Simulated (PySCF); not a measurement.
# C6H14Si: runs on many settings, part 2 of 3

PySCF 2.14.0. Atoms count from 0. The steps go on from the part before.

## (4) Spin-spin couplings: PBE0/6-31G*

The job: settings as JSON, then the geometry in Å.

```
{"job": {"kind": "j", "xc": "PBE0", "basis": "6-31G*", "scf": {"level_shift": 2.0, "max_cycle": 70}}, "charge": 0, "multiplicity": 1}
C      2.686950     0.632990    -0.315767
C      1.720069    -0.192712     0.521412
C      0.349727    -0.313002    -0.137443
C     -0.587246    -1.240598     0.646251
C     -2.011934    -1.013332     0.150634
C     -2.297783     0.489629     0.206929
Si    -0.652039     1.308636    -0.294940
H      2.832207     0.176320    -1.292449
H      2.295781     1.637266    -0.464467
H      3.654877     0.706902     0.175147
H      1.609517     0.268539     1.505870
H      2.140305    -1.191912     0.674201
H      0.495344    -0.745940    -1.133381
H     -0.294226    -2.287684     0.536343
H     -0.533789    -0.989358     1.708907
H     -2.088375    -1.359984    -0.882808
H     -2.730383    -1.581007     0.746322
H     -3.143393     0.751054    -0.425865
H     -2.569768     0.771438     1.224712
H     -0.650077     1.850354    -1.657000
H     -0.234685     2.339343     0.661624
```

With the program's defaults for keys left out, this is: PBE0/6-31G* indirect spin-spin coupling, non-relativistic, gas phase.

The program printed:

```text
final grid: 154384 points
cycle   1  E = -525.9301411370  dE =  7.075e-01  |g| = 7.995e-01  |ddm| = 3.699e+00
cycle   2  E = -526.0665048082  dE = -1.364e-01  |g| = 3.800e-01  |ddm| = 3.641e-01
cycle   3  E = -526.0988318153  dE = -3.233e-02  |g| = 2.511e-01  |ddm| = 2.188e-01
cycle   4  E = -526.1146456839  dE = -1.581e-02  |g| = 1.628e-01  |ddm| = 1.614e-01
cycle   5  E = -526.1213812759  dE = -6.736e-03  |g| = 1.147e-01  |ddm| = 1.203e-01
cycle   6  E = -526.1247089321  dE = -3.328e-03  |g| = 8.443e-02  |ddm| = 8.916e-02
cycle   7  E = -526.1265054511  dE = -1.797e-03  |g| = 6.317e-02  |ddm| = 6.634e-02
cycle   8  E = -526.1275182763  dE = -1.013e-03  |g| = 4.778e-02  |ddm| = 5.092e-02
cycle   9  E = -526.1280976457  dE = -5.794e-04  |g| = 3.660e-02  |ddm| = 3.915e-02
cycle  10  E = -526.1284363224  dE = -3.387e-04  |g| = 2.845e-02  |ddm| = 3.046e-02
cycle  11  E = -526.1286421217  dE = -2.058e-04  |g| = 2.225e-02  |ddm| = 2.398e-02
cycle  12  E = -526.1287691197  dE = -1.270e-04  |g| = 1.750e-02  |ddm| = 1.903e-02
cycle  13  E = -526.1288485923  dE = -7.947e-05  |g| = 1.382e-02  |ddm| = 1.518e-02
cycle  14  E = -526.1288981267  dE = -4.953e-05  |g| = 1.106e-02  |ddm| = 1.207e-02
cycle  15  E = -526.1289301704  dE = -3.204e-05  |g| = 8.877e-03  |ddm| = 9.743e-03
cycle  16  E = -526.1289513752  dE = -2.120e-05  |g| = 7.062e-03  |ddm| = 7.933e-03
cycle  17  E = -526.1289649514  dE = -1.358e-05  |g| = 5.688e-03  |ddm| = 6.387e-03
cycle  18  E = -526.1289738183  dE = -8.867e-06  |g| = 4.621e-03  |ddm| = 5.174e-03
cycle  19  E = -526.1289797552  dE = -5.937e-06  |g| = 3.758e-03  |ddm| = 4.231e-03
cycle  20  E = -526.1289837526  dE = -3.997e-06  |g| = 3.056e-03  |ddm| = 3.471e-03
cycle  21  E = -526.1289864309  dE = -2.678e-06  |g| = 2.500e-03  |ddm| = 2.843e-03
cycle  22  E = -526.1289882506  dE = -1.820e-06  |g| = 2.050e-03  |ddm| = 2.343e-03
cycle  23  E = -526.1289894888  dE = -1.238e-06  |g| = 1.685e-03  |ddm| = 1.930e-03
cycle  24  E = -526.1289903359  dE = -8.471e-07  |g| = 1.388e-03  |ddm| = 1.594e-03
cycle  25  E = -526.1289909170  dE = -5.811e-07  |g| = 1.147e-03  |ddm| = 1.318e-03
cycle  26  E = -526.1289913166  dE = -3.996e-07  |g| = 9.518e-04  |ddm| = 1.091e-03
cycle  27  E = -526.1289915939  dE = -2.773e-07  |g| = 7.907e-04  |ddm| = 9.057e-04
cycle  28  E = -526.1289917874  dE = -1.934e-07  |g| = 6.568e-04  |ddm| = 7.536e-04
cycle  29  E = -526.1289919218  dE = -1.344e-07  |g| = 5.473e-04  |ddm| = 6.262e-04
cycle  30  E = -526.1289920157  dE = -9.386e-08  |g| = 4.572e-04  |ddm| = 5.216e-04
cycle  31  E = -526.1289920813  dE = -6.563e-08  |g| = 3.833e-04  |ddm| = 4.346e-04
cycle  32  E = -526.1289921276  dE = -4.632e-08  |g| = 3.213e-04  |ddm| = 3.635e-04
cycle  33  E = -526.1289921603  dE = -3.268e-08  |g| = 2.697e-04  |ddm| = 3.040e-04
cycle  34  E = -526.1289921833  dE = -2.306e-08  |g| = 2.268e-04  |ddm| = 2.543e-04
cycle  35  E = -526.1289921997  dE = -1.634e-08  |g| = 1.909e-04  |ddm| = 2.131e-04
cycle  36  E = -526.1289922112  dE = -1.155e-08  |g| = 1.612e-04  |ddm| = 1.785e-04
cycle  37  E = -526.1289922195  dE = -8.255e-09  |g| = 1.360e-04  |ddm| = 1.500e-04
cycle  38  E = -526.1289922254  dE = -5.875e-09  |g| = 1.149e-04  |ddm| = 1.260e-04
cycle  39  E = -526.1289922296  dE = -4.189e-09  |g| = 9.720e-05  |ddm| = 1.059e-04
cycle  40  E = -526.1289922326  dE = -3.000e-09  |g| = 8.221e-05  |ddm| = 8.919e-05
cycle  41  E = -526.1289922347  dE = -2.137e-09  |g| = 6.975e-05  |ddm| = 7.501e-05
cycle  42  E = -526.1289922362  dE = -1.536e-09  |g| = 5.920e-05  |ddm| = 6.321e-05
cycle  43  E = -526.1289922373  dE = -1.100e-09  |g| = 5.026e-05  |ddm| = 5.334e-05
cycle  44  E = -526.1289922381  dE = -7.967e-10  |g| = 4.269e-05  |ddm| = 4.502e-05
cycle  45  E = -526.1289922387  dE = -5.714e-10  |g| = 3.624e-05  |ddm| = 3.805e-05
cycle  46  E = -526.1289922391  dE = -4.111e-10  |g| = 3.085e-05  |ddm| = 3.211e-05
level shift removed, Fock matrix diagonalised once more
converged SCF energy = -526.1289922391

Indirect spin-spin couplings (Hz)
  i      j    bonds     total        FC       PSO       DSO        SD
  0 C    1 C    1     46.099    46.034    -0.124     0.189         -
  0 C    2 C    2     -0.096     0.035    -0.170     0.038         -
  0 C    3 C    3      5.678     5.726     0.001    -0.050         -
  0 C    4 C    4      0.153     0.176     0.026    -0.049         -
  0 C    6 Si   3     -1.104    -1.117     0.003    -0.011     0.021
  0 C    7 H    1    139.399   137.708     0.970     0.721         -
  0 C    8 H    1    137.538   135.789     0.990     0.758         -
  0 C    9 H    1    137.993   136.295     1.018     0.680         -
  0 C   10 H    2     -3.999    -4.015     0.161    -0.144         -
  0 C   11 H    2     -3.414    -3.415     0.163    -0.162         -
  0 C   12 H    3      2.255     2.178    -0.036     0.113         -
  0 C   13 H    4     -0.396    -0.345     0.141    -0.192         -
  0 C   14 H    4     -0.312    -0.257     0.139    -0.195         -
  0 C   16 H    5      0.447     0.525     0.166    -0.244         -
  0 C   20 H    4      0.554     0.517    -0.031     0.069         -
  1 C    2 C    1     48.961    49.042    -0.344     0.264         -
  1 C    3 C    2      0.546     0.640    -0.138     0.044         -
  1 C    4 C    3      5.698     5.743     0.003    -0.048         -
  1 C    5 C    3      0.985     0.996     0.033    -0.044         -
  1 C    6 Si   2      0.663     0.466     0.159    -0.013     0.051
  1 C    7 H    2     -3.871    -3.904     0.161    -0.128         -
  1 C    8 H    2     -3.805    -3.857     0.150    -0.099         -
  1 C    9 H    2     -3.488    -3.494     0.164    -0.157         -
  1 C   10 H    1    145.215   143.491     0.715     1.009         -
  1 C   11 H    1    144.454   142.749     0.730     0.975         -
  1 C   12 H    2     -4.585    -4.730     0.106     0.038         -
  1 C   13 H    3      0.681     0.656    -0.001     0.026         -
  1 C   14 H    3      3.781     3.654    -0.085     0.212         -
  1 C   15 H    4     -0.407    -0.344     0.150    -0.212         -
  1 C   16 H    4      0.476     0.551     0.186    -0.261         -
  1 C   17 H    4     -0.351    -0.213     0.170    -0.307         -
  1 C   19 H    3      0.856     1.005     0.052    -0.200         -
  1 C   20 H    3      1.789     1.745    -0.063     0.107         -
  2 C    3 C    1     46.933    47.079    -0.420     0.274         -
  2 C    4 C    2      1.391     1.510    -0.178     0.059         -
  2 C    5 C    2      3.925     3.970    -0.081     0.037         -
  2 C    6 Si   1    -63.117   -62.838     1.145    -0.127    -1.297
  2 C    7 H    3      2.347     2.257    -0.052     0.142         -
  2 C    8 H    3      2.183     2.083    -0.057     0.156         -
  2 C    9 H    3     10.164    10.296     0.208    -0.340         -
  2 C   10 H    2     -2.518    -2.623     0.037     0.068         -
  2 C   11 H    2     -3.736    -3.850     0.087     0.026         -
  2 C   12 H    1    141.675   139.500     0.895     1.280         -
  2 C   13 H    2     -2.836    -2.912     0.070     0.006         -
  2 C   14 H    2     -2.689    -2.832     0.058     0.085         -
  2 C   15 H    3      1.733     1.620    -0.043     0.156         -
  2 C   16 H    3      7.944     8.070     0.232    -0.358         -
  2 C   17 H    3      2.381     2.532     0.133    -0.284         -
  2 C   18 H    3     -0.274    -0.185     0.070    -0.159         -
  2 C   19 H    2      2.735     2.965    -0.117    -0.113         -
  2 C   20 H    2      2.107     2.324    -0.094    -0.123         -
  3 C    4 C    1     46.546    46.598    -0.288     0.236         -
  3 C    5 C    2      0.117     0.236    -0.162     0.044         -
  3 C    6 Si   2     -3.257    -3.454     0.178    -0.021     0.040
  3 C    7 H    4     -0.326    -0.283     0.117    -0.159         -
  3 C    8 H    4     -0.398    -0.327     0.134    -0.204         -
  3 C    9 H    4      0.914     0.980     0.173    -0.239         -
  3 C   10 H    3      1.579     1.521    -0.062     0.120         -
  3 C   11 H    3      2.364     2.266    -0.068     0.167         -
  3 C   12 H    2     -3.705    -3.761    -0.010     0.065         -
  3 C   13 H    1    145.547   143.869     0.663     1.015         -
  3 C   14 H    1    145.549   143.796     0.668     1.085         -
  3 C   15 H    2     -3.691    -3.727     0.059    -0.023         -
  3 C   16 H    2     -2.222    -2.231     0.094    -0.085         -
  3 C   17 H    3      8.790     8.937     0.246    -0.393         -
  3 C   18 H    3      0.397     0.395     0.006    -0.004         -
  3 C   19 H    3      2.585     2.828     0.103    -0.346         -
  3 C   20 H    3      0.306     0.461     0.028    -0.184         -
  4 C    5 C    1     43.756    43.658    -0.131     0.229         -
  4 C    6 Si   2     -1.409    -1.644     0.197    -0.016     0.054
  4 C   10 H    4     -0.324    -0.280     0.118    -0.163         -
  4 C   11 H    4     -0.347    -0.297     0.148    -0.198         -
  4 C   12 H    3      0.522     0.488    -0.030     0.064         -
  4 C   13 H    2     -2.188    -2.204     0.102    -0.086         -
  4 C   14 H    2     -3.822    -3.859     0.060    -0.022         -
  4 C   15 H    1    145.747   144.015     0.729     1.003         -
  4 C   16 H    1    145.125   143.458     0.722     0.945         -
  4 C   17 H    2     -3.576    -3.654     0.168    -0.091         -
  4 C   18 H    2     -3.917    -3.980     0.114    -0.051         -
  4 C   19 H    3      0.703     0.879     0.040    -0.215         -
  4 C   20 H    3      2.224     2.459     0.099    -0.334         -
  5 C    6 Si   1    -57.662   -57.248     0.991    -0.102    -1.303
  5 C    9 H    5     -0.157    -0.051     0.128    -0.234         -
  5 C   12 H    3     -0.379    -0.318     0.085    -0.146         -
  5 C   13 H    3      9.023     9.163     0.265    -0.404         -
  5 C   14 H    3      1.969     1.873    -0.005     0.101         -
  5 C   15 H    2     -2.785    -2.878     0.139    -0.047         -
  5 C   16 H    2     -3.304    -3.368     0.183    -0.119         -
  5 C   17 H    1    139.737   137.664     1.144     0.929         -
  5 C   18 H    1    138.748   136.610     1.172     0.965         -
  5 C   19 H    2      3.306     3.559    -0.050    -0.203         -
  5 C   20 H    2      2.688     2.917    -0.059    -0.171         -
  6 Si   7 H    4      0.205     0.161    -0.011     0.040     0.016
  6 Si   9 H    4      0.320     0.245    -0.109     0.164     0.019
  6 Si  10 H    3     -3.196    -3.266     0.100    -0.069     0.038
  6 Si  11 H    3    -10.678   -10.690    -0.172     0.256    -0.073
  6 Si  12 H    2      5.823     5.608     0.327     0.010    -0.122
  6 Si  13 H    3    -11.774   -11.926    -0.158     0.291     0.019
  6 Si  14 H    3     -0.728    -0.913     0.119     0.006     0.059
  6 Si  15 H    3     -0.286    -0.472     0.095     0.030     0.061
  6 Si  16 H    3    -11.399   -11.538    -0.161     0.291     0.010
  6 Si  17 H    2      5.142     5.080     0.206     0.105    -0.249
  6 Si  18 H    2      6.677     6.514     0.245     0.065    -0.147
  6 Si  19 H    1   -171.734  -172.019     1.028    -0.320    -0.423
  6 Si  20 H    1   -172.596  -172.882     1.042    -0.334    -0.422
  7 H    8 H    2    -16.008   -15.050     1.341    -2.298         -
  7 H    9 H    2    -16.355   -15.265     1.442    -2.533         -
  7 H   10 H    3     12.152    13.244     1.606    -2.697         -
  7 H   11 H    3      3.239     3.516     0.093    -0.370         -
  7 H   12 H    4      0.361    -0.287    -1.084     1.733         -
  7 H   14 H    5     -0.339     0.031     0.656    -1.025         -
  7 H   16 H    6     -0.297     0.021     0.539    -0.858         -
  7 H   17 H    6     -0.375    -0.005     0.378    -0.748         -
  7 H   18 H    6     -0.429     0.002     0.493    -0.924         -
  7 H   20 H    5     -0.355     0.015     0.352    -0.722         -
  8 H    9 H    2    -16.253   -15.216     1.422    -2.460         -
  8 H   10 H    3      3.073     3.258     0.050    -0.235         -
  8 H   11 H    3     11.840    12.926     1.599    -2.685         -
  8 H   12 H    4     -0.336    -0.239     0.061    -0.157         -
  8 H   13 H    5     -0.188     0.214     0.689    -1.092         -
  8 H   14 H    5     -0.269    -0.004     0.400    -0.665         -
  8 H   15 H    6     -0.275     0.006     0.337    -0.618         -
  8 H   16 H    6     -0.318     0.074     0.560    -0.952         -
  8 H   17 H    6     -0.465    -0.014     0.289    -0.741         -
  8 H   18 H    6     -0.378    -0.007     0.206    -0.577         -
  8 H   19 H    5      0.761     0.375    -0.580     0.966         -
  8 H   20 H    5      0.708    -0.056    -0.817     1.580         -
  9 H   10 H    3      2.955     3.215     0.052    -0.311         -
  9 H   11 H    3      2.456     2.756     0.075    -0.375         -
  9 H   12 H    4     -0.705    -0.195     0.817    -1.327         -
  9 H   13 H    5     -0.386    -0.096     0.525    -0.815         -
  9 H   14 H    5     -0.373    -0.133     0.469    -0.709         -
  9 H   15 H    6     -0.294     0.034     0.529    -0.857         -
  9 H   17 H    6     -0.455    -0.015     0.525    -0.965         -
  9 H   18 H    6     -0.349    -0.006     0.418    -0.760         -
  9 H   19 H    5     -0.200     0.196     0.450    -0.847         -
  9 H   20 H    5     -0.155    -0.037     0.258    -0.376         -
 10 H   11 H    2    -15.293   -14.604     1.087    -1.776         -
 10 H   12 H    3     10.649    11.590     1.538    -2.479         -
 10 H   13 H    4     -0.509    -0.208     0.390    -0.690         -
 10 H   14 H    4      0.374    -0.329    -1.193     1.896         -
 10 H   15 H    5     -0.290     0.141     0.726    -1.158         -
 10 H   16 H    5     -0.383    -0.104     0.500    -0.779         -
 10 H   17 H    5     -0.461     0.064     0.568    -1.093         -
 10 H   19 H    4     -0.866     0.007     0.351    -1.223         -
 10 H   20 H    4      0.607    -0.029    -0.738     1.373         -
 11 H   12 H    3      3.579     3.659    -0.057    -0.023         -
 11 H   15 H    5     -0.240    -0.011     0.445    -0.674         -
 11 H   16 H    5     -0.369    -0.094     0.558    -0.833         -
 11 H   18 H    5     -0.295     0.061     0.524    -0.879         -
 11 H   19 H    4      0.260     0.922     0.654    -1.317         -
 11 H   20 H    4     -0.912    -0.427     0.661    -1.146         -
 12 H   13 H    3      6.389     6.294    -0.355     0.450         -
 12 H   14 H    3     10.773    11.686     1.470    -2.383         -
 12 H   15 H    4      0.267    -0.274    -0.896     1.437         -
 12 H   16 H    4     -0.941    -0.418     0.890    -1.413         -
 12 H   17 H    4     -0.207     0.240     0.436    -0.883         -
 12 H   18 H    4     -1.049    -0.318     0.921    -1.652         -
 12 H   19 H    3      3.489     3.415    -0.413     0.487         -
 12 H   20 H    3      2.898     4.264     0.616    -1.982         -
 13 H   14 H    2    -15.225   -14.570     1.062    -1.717         -
 13 H   15 H    3      3.901     4.023    -0.083    -0.039         -
 13 H   16 H    3      1.054     1.330     0.129    -0.405         -
 13 H   17 H    4      1.210     1.820     1.095    -1.705         -
 13 H   18 H    4     -1.045    -0.479     0.941    -1.507         -
 13 H   19 H    4      0.376     1.121     0.652    -1.397         -
 13 H   20 H    4     -1.144    -0.370     0.749    -1.523         -
 14 H   15 H    3     11.867    12.885     1.553    -2.571         -
 14 H   16 H    3      3.985     4.109    -0.090    -0.034         -
 14 H   17 H    4     -0.966    -0.346     0.990    -1.610         -
 14 H   19 H    4     -1.317    -0.138     0.602    -1.781         -
 14 H   20 H    4     -0.183    -0.113    -0.234     0.164         -
 15 H   16 H    2    -15.568   -14.814     1.192    -1.946         -
 15 H   17 H    3      6.258     6.238    -0.222     0.242         -
 15 H   18 H    3     11.364    12.353     1.528    -2.517         -
 15 H   19 H    4     -0.290    -0.127    -0.140    -0.023         -
 15 H   20 H    4     -1.338    -0.188     0.613    -1.763         -
 16 H   17 H    3      0.458     0.877     0.427    -0.846         -
 16 H   18 H    3      7.425     7.440    -0.209     0.194         -
 16 H   19 H    4     -1.051    -0.258     0.724    -1.517         -
 16 H   20 H    4      0.441     1.156     0.615    -1.329         -
 17 H   18 H    2    -18.499   -17.942     1.318    -1.876         -
 17 H   19 H    3      2.999     3.127    -0.181     0.053         -
 17 H   20 H    3      0.577     1.593     0.435    -1.451         -
 18 H   19 H    3      3.410     4.768     0.600    -1.959         -
 18 H   20 H    3      4.611     4.572    -0.344     0.383         -
 19 H   20 H    2      6.223     7.996     0.068    -1.840         -
```

Wall time 39 s (1 thread of Intel Xeon 6975P-C, shared host); peak memory 0.84 GiB.

Despite a large level shift, the SCF converged in 46 cycles.

This basis has no tight s functions, so the Fermi-contact terms are rough.

A choice of the couplings up to four bonds, sorted by the number of bonds, with means over like pairs; isotopes 13C, 1H, 29Si:

| pair | bonds | J (Hz) | Fermi contact (Hz) | dihedral (°) |
| --- | --- | --- | --- | --- |
| Si6–H20 | 1 | -172.6 | -172.9 | – |
| Si6–H19 | 1 | -171.7 | -172.0 | – |
| C4–H15 | 1 | 145.7 | 144.0 | – |
| C3–H14 | 1 | 145.5 | 143.8 | – |
| C3–H13 | 1 | 145.5 | 143.9 | – |
| C1–H10 | 1 | 145.2 | 143.5 | – |
| C4–H16 | 1 | 145.1 | 143.5 | – |
| C1–H11 | 1 | 144.5 | 142.7 | – |
| C2–H12 | 1 | 141.7 | 139.5 | – |
| H17–H18 | 2 | -18.5 | -17.9 | – |
| H7–H8 | 2 | -16.2 | -15.2 | – |
| H15–H16 | 2 | -15.6 | -14.8 | – |
| H10–H11 | 2 | -15.3 | -14.6 | – |
| H13–H14 | 2 | -15.2 | -14.6 | – |
| Si6–H18 | 2 | 6.7 | 6.5 | – |
| H19–H20 | 2 | 6.2 | 8.0 | – |
| Si6–H12 | 2 | 5.8 | 5.6 | – |
| Si6–H17 | 2 | 5.1 | 5.1 | – |
| H14–H15 | 3 | 11.9 | 12.9 | -174 |
| Si6–H13 | 3 | -11.8 | -11.9 | 162 |
| Si6–H16 | 3 | -11.4 | -11.5 | 159 |
| H15–H18 | 3 | 11.4 | 12.4 | 160 |
| H12–H14 | 3 | 10.8 | 11.7 | 165 |
| Si6–H11 | 3 | -10.7 | -10.7 | 173 |
| H10–H12 | 3 | 10.6 | 11.6 | 178 |
| C5–H13 | 3 | 9.0 | 9.2 | -174 |
| C3–H17 | 3 | 8.8 | 8.9 | 161 |
| H15–H20 | 4 | -1.3 | -0.2 | – |
| H14–H19 | 4 | -1.3 | -0.1 | – |
| H13–H17 | 4 | 1.2 | 1.8 | – |
| H13–H20 | 4 | -1.1 | -0.4 | – |
| H16–H19 | 4 | -1.1 | -0.3 | – |
| H12–H18 | 4 | -1.0 | -0.3 | – |
| H13–H18 | 4 | -1.0 | -0.5 | – |

The spin-dipole term was solved for some atoms only; pairs without it lack that part.

(Part 2 of 3 ends here.)
